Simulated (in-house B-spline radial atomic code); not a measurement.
# Fl⁵⁶⁺: excited configurations

How much energy does it take to promote electrons of Fl⁵⁶⁺ to other shells? Each configuration is solved by itself and compared with the reference.

Method: Dirac-Hartree-Fock, average of configuration, Fermi nucleus, basis-set limit. Code: in-house B-spline radial atomic code version 1.

### 1 What is computed

```
element       : flerovium (Z = 114)
charge        : +56
electrons     : 58
configuration : [Kr] 4d10 4f12
Hamiltonian   : Dirac-Coulomb
nucleus       : Fermi, rms radius 6.104 fm
```

Outer shells as boxes (Hund's rule):

[Kr] 4d10 4f12
```
[Kr] core
4d [↑↓][↑↓][↑↓][↑↓][↑↓]
4f [↑↓][↑↓][↑↓][↑↓][↑↓][↑ ][↑ ]
```

The boxes draw the filling by Hund's rule, which heavy ions in jj coupling don't follow; these runs average over all states of the configuration.

The configuration is taken from the isoelectronic series, and need not be the lowest at this charge.

The run's settings:

```ini
Z = 114
electrons = 58.0
configuration = [Kr] 4d10 4f12
hamiltonian = dirac
method = hf
spin_polarised = False
nucleus = fermi
rms_radius = 6.103572572549927
mass_number = 290
atomic_mass = 290.191875
speed_of_light = 137.035999084
```

This reference run was done before. Its total energy is -47641.826720 hartree, and its levels are (the highest eight at most):

| orbital | occupation | energy (eV) | <r> (bohr) |
| --- | --- | --- | --- |
| 3d5/2 | 6 | -9051.90 | 0.1079 |
| 4s1/2 | 2 | -5670.31 | 0.2182 |
| 4p1/2 | 2 | -5418.07 | 0.2132 |
| 4p3/2 | 4 | -4520.18 | 0.2524 |
| 4d3/2 | 4 | -4129.40 | 0.2421 |
| 4d5/2 | 6 | -3982.21 | 0.2523 |
| 4f5/2 | 5.14286 | -3491.22 | 0.2288 |
| 4f7/2 | 6.85714 | -3446.60 | 0.2335 |

### 2 Run with [Kr] 4d10 4f11 6g1

Changes to the settings of step 1:

```diff
@@ -2,3 +2,3 @@
 electrons = 58.0
-configuration = [Kr] 4d10 4f12
+configuration = [Kr] 4d10 4f11 6g1
 hamiltonian = dirac
```

Main fields of the result record, rounded:

```text
{
  "status": "converged",
  "scf [iteration, energy, orbital gradient]": [
    [1, -47342.5632492, 9.94],
    [2, -47549.4331132, 2.15],
    [3, -47559.8949111, 0.818],
    [4, -47561.4505011, 0.313],
    [5, -47561.6987273, 0.074],
    [6, -47561.7145881, 0.00161],
    [7, -47561.7145925, 1.55e-05],
    [8, -47561.7145925, 4.02e-07]
  ],
  "energy [hartree]": {"total": -47561.7145925, "kinetic": 70019.78192, "nuclear": -127655.418923, "coulomb": 10659.4769465, "exact_exchange": -585.554535965},
  "breit [hartree]": {"gaunt": 93.01548, "retardation": -9.231442, "frequency_dependence": -2.73796},
  "qed [hartree]": {"uehling": -35.33929, "wichmann_kroll": 2.25312},
  "recoil [hartree]": 0.04321827,
  "orbitals [hartree, bohr; first row names the columns]": [
    ["name", "occ", "eps", "<r>"],
    ["1s1/2", 2.0, -7522.7205, 0.009484],
    ["2s1/2", 2.0, -1627.5885, 0.038839],
    ["2p1/2", 2.0, -1588.8906, 0.02996],
    ["2p3/2", 4.0, -1146.6287, 0.043675],
    ["3s1/2", 2.0, -510.23505, 0.10298],
    ["3p1/2", 2.0, -491.38627, 0.094997],
    ["3p3/2", 4.0, -382.48601, 0.11898],
    ["3d3/2", 4.0, -353.27887, 0.10136],
    ["3d5/2", 6.0, -335.13031, 0.1078],
    ["4s1/2", 2.0, -210.31787, 0.21771],
    ["4p1/2", 2.0, -201.06283, 0.21262],
    ["4p3/2", 4.0, -167.84065, 0.25159],
    ["4d3/2", 4.0, -153.51102, 0.24113],
    ["4d5/2", 6.0, -148.05012, 0.25123],
    ["4f5/2", 4.7143, -130.24256, 0.22743],
    ["4f7/2", 6.2857, -128.58007, 0.23202],
    ["6g7/2", 0.44444, -47.166626, 0.72217],
    ["6g9/2", 0.55556, -47.059004, 0.72489]
  ],
  "sum_r [bohr^k]": {"-1": 1120.856, "1": 9.848653, "2": 2.713348},
  "energy_minus_base [hartree]": 80.1121275
}
```

It took 1.6 s on 1 thread, shared host.

energy_minus_base is the energy less that of the reference run.

Radial density 4πr²n(r) and radial functions P(r) = rR(r):

| r (bohr) | 4πr²n | 4f7/2 | 6g9/2 |
| --- | --- | --- | --- |
| 0.00110 | 90.49 | 0.0000 | 0.0000 |
| 0.00165 | 127.4 | 0.0000 | 0.0000 |
| 0.00248 | 167.8 | 0.0000 | 0.0000 |
| 0.00373 | 200.8 | 0.0000 | 0.0000 |
| 0.00561 | 211.3 | 0.0001 | 0.0000 |
| 0.00843 | 193.6 | 0.0007 | 0.0000 |
| 0.0127 | 173.6 | 0.0030 | 0.0000 |
| 0.0191 | 194.9 | 0.0124 | 0.0001 |
| 0.0286 | 229.7 | 0.0473 | 0.0009 |
| 0.0431 | 202.3 | 0.1642 | 0.0051 |
| 0.0647 | 201.9 | 0.4803 | 0.0254 |
| 0.0973 | 223.1 | 1.1277 | 0.1066 |
| 0.146 | 147.7 | 1.9393 | 0.3499 |
| 0.220 | 159.1 | 2.1904 | 0.8153 |
| 0.331 | 65.09 | 1.3719 | 1.0171 |
| 0.497 | 3.561 | 0.3671 | -0.1035 |
| 0.747 | 2.002 | 0.0264 | -1.4090 |
| 1.12 | 0.4100 | 0.0002 | -0.6431 |
| 1.69 | 0.001232 | 0.0000 | -0.0354 |
| 2.54 | 1.441e-08 | 0.0000 | -0.0001 |

Clear maxima of the radial density (full grid of the record): 0.0056, 0.029, 0.079, 0.22, 0.75 bohr.

### 3 Run with [Kr] 4d10 4f11 5p1

Changes to the settings of step 2:

```diff
@@ -2,3 +2,3 @@
 electrons = 58.0
-configuration = [Kr] 4d10 4f11 6g1
+configuration = [Kr] 4d10 4f11 5p1
 hamiltonian = dirac
```

Result record:

```text
{
  "status": "converged",
  "scf [iteration, energy, orbital gradient]": [
    [1, -47394.3821554, 10.3],
    [2, -47598.4385417, 2.4],
    [3, -47609.3192054, 0.91],
    [4, -47610.9121757, 0.346],
    [5, -47611.1607828, 0.0813],
    [6, -47611.1775314, 0.00174],
    [7, -47611.1775362, 1.07e-05],
    [8, -47611.1775362, 4.77e-07]
  ],
  "energy [hartree]": {"total": -47611.1775362, "kinetic": 70090.1650997, "nuclear": -127827.100864, "coulomb": 10712.1147057, "exact_exchange": -586.35647716},
  "breit [hartree]": {"gaunt": 93.18059, "retardation": -9.254619, "frequency_dependence": -2.745921},
  "qed [hartree]": {"uehling": -35.34597, "wichmann_kroll": 2.253683},
  "recoil [hartree]": 0.04319841,
  "orbitals [hartree, bohr; first row names the columns]": [
    ["name", "occ", "eps", "<r>"],
    ["1s1/2", 2.0, -7521.3069, 0.0094842],
    ["2s1/2", 2.0, -1626.3947, 0.038842],
    ["2p1/2", 2.0, -1587.6579, 0.029962],
    ["2p3/2", 4.0, -1145.4683, 0.043679],
    ["3s1/2", 2.0, -509.26351, 0.103],
    ["3p1/2", 2.0, -490.40143, 0.095013],
    ["3p3/2", 4.0, -381.55369, 0.11901],
    ["3d3/2", 4.0, -352.29723, 0.10139],
    ["3d5/2", 6.0, -334.16386, 0.10784],
    ["4s1/2", 2.0, -209.55024, 0.21779],
    ["4p1/2", 2.0, -200.29476, 0.2127],
    ["4p3/2", 4.0, -167.11223, 0.25178],
    ["4d3/2", 4.0, -152.74914, 0.24138],
    ["4d5/2", 6.0, -147.29685, 0.25148],
    ["4f5/2", 4.7143, -129.45791, 0.22772],
    ["4f7/2", 6.2857, -127.79937, 0.23231],
    ["5p1/2", 0.33333, -104.85877, 0.39665],
    ["5p3/2", 0.66667, -92.443374, 0.45204]
  ],
  "sum_r [bohr^k]": {"-1": 1122.362, "1": 9.56576, "2": 2.334465},
  "energy_minus_base [hartree]": 30.6491838
}
```

Run time: 1.3 s. Hardware: 1 thread, shared host.

### 4 Run with [Kr] 4d10 4f11 5g1

Changes to the settings of step 3:

```diff
@@ -2,3 +2,3 @@
 electrons = 58.0
-configuration = [Kr] 4d10 4f11 5p1
+configuration = [Kr] 4d10 4f11 5g1
 hamiltonian = dirac
```

Result record:

```text
{
  "status": "converged",
  "scf [iteration, energy, orbital gradient]": [
    [1, -47363.8790982, 9.94],
    [2, -47569.7356478, 2.16],
    [3, -47580.6021296, 0.816],
    [4, -47582.1959811, 0.31],
    [5, -47582.4462955, 0.0743],
    [6, -47582.4628181, 0.00153],
    [7, -47582.4628227, 8.71e-06],
    [8, -47582.4628227, 4.7e-07]
  ],
  "energy [hartree]": {"total": -47582.4628227, "kinetic": 70040.3297485, "nuclear": -127738.692426, "coulomb": 10701.8980484, "exact_exchange": -585.998193404},
  "breit [hartree]": {"gaunt": 93.01972, "retardation": -9.232863, "frequency_dependence": -2.737823},
  "qed [hartree]": {"uehling": -35.3392, "wichmann_kroll": 2.253115},
  "recoil [hartree]": 0.04320368,
  "orbitals [hartree, bohr; first row names the columns]": [
    ["name", "occ", "eps", "<r>"],
    ["1s1/2", 2.0, -7521.9891, 0.009484],
    ["2s1/2", 2.0, -1626.8537, 0.038839],
    ["2p1/2", 2.0, -1588.1568, 0.02996],
    ["2p3/2", 4.0, -1145.893, 0.043675],
    ["3s1/2", 2.0, -509.48938, 0.10298],
    ["3p1/2", 2.0, -490.64198, 0.094996],
    ["3p3/2", 4.0, -381.73744, 0.11898],
    ["3d3/2", 4.0, -352.53338, 0.10135],
    ["3d5/2", 6.0, -334.38362, 0.1078],
    ["4s1/2", 2.0, -209.56964, 0.21774],
    ["4p1/2", 2.0, -200.31516, 0.21266],
    ["4p3/2", 4.0, -167.11038, 0.2517],
    ["4d3/2", 4.0, -152.7807, 0.24125],
    ["4d5/2", 6.0, -147.32525, 0.25139],
    ["4f5/2", 4.7143, -129.51252, 0.2276],
    ["4f7/2", 6.2857, -127.85166, 0.23221],
    ["5g7/2", 0.44444, -67.942076, 0.44007],
    ["5g9/2", 0.55556, -67.79562, 0.44215]
  ],
  "sum_r [bohr^k]": {"-1": 1121.587, "1": 9.570083, "2": 2.336292},
  "energy_minus_base [hartree]": 59.3638973
}
```

It took 1.6 s on 1 thread, shared host.

### 5 Run with [Kr] 4d9 4f12 6f1

Changes to the settings of step 4:

```diff
@@ -2,3 +2,3 @@
 electrons = 58.0
-configuration = [Kr] 4d10 4f11 5g1
+configuration = [Kr] 4d9 4f12 6f1
 hamiltonian = dirac
```

Result record:

```text
{
  "status": "converged",
  "scf [iteration, energy, orbital gradient]": [
    [1, -47319.8197845, 9.95],
    [2, -47530.4604214, 2.39],
    [3, -47542.3720533, 0.872],
    [4, -47544.1047545, 0.326],
    [5, -47544.3694626, 0.0842],
    [6, -47544.388445, 0.00197],
    [7, -47544.3884527, 1.89e-05],
    [8, -47544.3884527, 3.85e-07]
  ],
  "energy [hartree]": {"total": -47544.3884527, "kinetic": 69995.9310192, "nuclear": -127619.122109, "coulomb": 10662.9322595, "exact_exchange": -584.129622404},
  "breit [hartree]": {"gaunt": 92.9028, "retardation": -9.214743, "frequency_dependence": -2.735732},
  "qed [hartree]": {"uehling": -35.34059, "wichmann_kroll": 2.253199},
  "recoil [hartree]": 0.04317882,
  "orbitals [hartree, bohr; first row names the columns]": [
    ["name", "occ", "eps", "<r>"],
    ["1s1/2", 2.0, -7523.0472, 0.009484],
    ["2s1/2", 2.0, -1627.7714, 0.038835],
    ["2p1/2", 2.0, -1589.1227, 0.029957],
    ["2p3/2", 4.0, -1146.7645, 0.043668],
    ["3s1/2", 2.0, -510.04949, 0.10297],
    ["3p1/2", 2.0, -491.2316, 0.094983],
    ["3p3/2", 4.0, -382.2974, 0.11898],
    ["3d3/2", 4.0, -353.12081, 0.10145],
    ["3d5/2", 6.0, -334.95455, 0.10791],
    ["4s1/2", 2.0, -210.13884, 0.21779],
    ["4p1/2", 2.0, -200.85046, 0.21269],
    ["4p3/2", 4.0, -167.67444, 0.25174],
    ["4d3/2", 3.6, -153.4769, 0.24116],
    ["4d5/2", 5.4, -148.02852, 0.25124],
    ["4f5/2", 5.1429, -130.0445, 0.22766],
    ["4f7/2", 6.8571, -128.38926, 0.23226],
    ["6f5/2", 0.42857, -51.1469, 0.73178],
    ["6f7/2", 0.57143, -50.805994, 0.73756]
  ],
  "sum_r [bohr^k]": {"-1": 1120.538, "1": 9.847646, "2": 2.724535},
  "energy_minus_base [hartree]": 97.4382673
}
```

Wall time 1.5 s (1 thread, shared host).

### 6 Run with [Kr] 4d9 4f12 8s1

Changes to the settings of step 5:

```diff
@@ -2,3 +2,3 @@
 electrons = 58.0
-configuration = [Kr] 4d9 4f12 6f1
+configuration = [Kr] 4d9 4f12 8s1
 hamiltonian = dirac
```

Result record:

```text
{
  "status": "converged",
  "scf [iteration, energy, orbital gradient]": [
    [1, -47302.559238, 9.96],
    [2, -47514.6875538, 2.37],
    [3, -47525.8133513, 0.877],
    [4, -47527.4520548, 0.332],
    [5, -47527.709841, 0.0821],
    [6, -47527.7269149, 0.00192],
    [7, -47527.7269216, 1.76e-05],
    [8, -47527.7269216, 5.44e-07]
  ],
  "energy [hartree]": {"total": -47527.7269216, "kinetic": 69988.4719095, "nuclear": -127558.342329, "coulomb": 10626.0681672, "exact_exchange": -583.924669094},
  "breit [hartree]": {"gaunt": 92.91366, "retardation": -9.214599, "frequency_dependence": -2.735528},
  "qed [hartree]": {"uehling": -35.35323, "wichmann_kroll": 2.253921},
  "recoil [hartree]": 0.0431895,
  "orbitals [hartree, bohr; first row names the columns]": [
    ["name", "occ", "eps", "<r>"],
    ["1s1/2", 2.0, -7523.6687, 0.009484],
    ["2s1/2", 2.0, -1628.4476, 0.038836],
    ["2p1/2", 2.0, -1589.7814, 0.029957],
    ["2p3/2", 4.0, -1147.4408, 0.043668],
    ["3s1/2", 2.0, -510.74241, 0.10297],
    ["3p1/2", 2.0, -491.91867, 0.09498],
    ["3p3/2", 4.0, -382.97576, 0.11897],
    ["3d3/2", 4.0, -353.80386, 0.10144],
    ["3d5/2", 6.0, -335.63635, 0.1079],
    ["4s1/2", 2.0, -210.76943, 0.21772],
    ["4p1/2", 2.0, -201.47742, 0.21264],
    ["4p3/2", 4.0, -168.27769, 0.25165],
    ["4d3/2", 3.6, -154.08458, 0.24105],
    ["4d5/2", 5.4, -148.63065, 0.25112],
    ["4f5/2", 5.1429, -130.66099, 0.22754],
    ["4f7/2", 6.8571, -129.00311, 0.23213],
    ["8s1/2", 1.0, -34.288043, 1.2493]
  ],
  "sum_r [bohr^k]": {"-1": 1120.005, "1": 10.35855, "2": 3.848153},
  "energy_minus_base [hartree]": 114.099798
}
```

It took 1.3 s on 1 thread, shared host.

### 7 Energies above the reference

| net move | configuration | energy above the reference (eV) | largest <r> (bohr) |
| --- | --- | --- | --- |
| 4f → 5p | [Kr] 4d10 4f11 5p1 | 834.01 | 0.452 |
| 4f → 5g | [Kr] 4d10 4f11 5g1 | 1615.37 | 0.442 |
| 4f → 6g | [Kr] 4d10 4f11 6g1 | 2179.96 | 0.725 |
| 4d → 6f | [Kr] 4d9 4f12 6f1 | 2651.43 | 0.738 |
| 4d → 8s | [Kr] 4d9 4f12 8s1 | 3104.81 | 1.25 |

Quantum defects of the promoted electron, δ = n − ζ/√(−2ε) with ζ = 57 and ε its orbital energy in hartree:

| promotion | δ |
| --- | --- |
| 4f → 5p | 0.899 |
| 4f → 5g | 0.107 |
| 4f → 6g | 0.128 |
| 4d → 6f | 0.354 |
| 4d → 8s | 1.117 |

What this shows: At the bottom stands 4f → 5p (834.01 eV), at the top 4d → 8s (3104.81 eV). Two partly filled shells share a symmetry and can mix in the average, which may lower the energy, for: 4d → 6f. These are averages over configurations, without correlation, not spectroscopic levels.
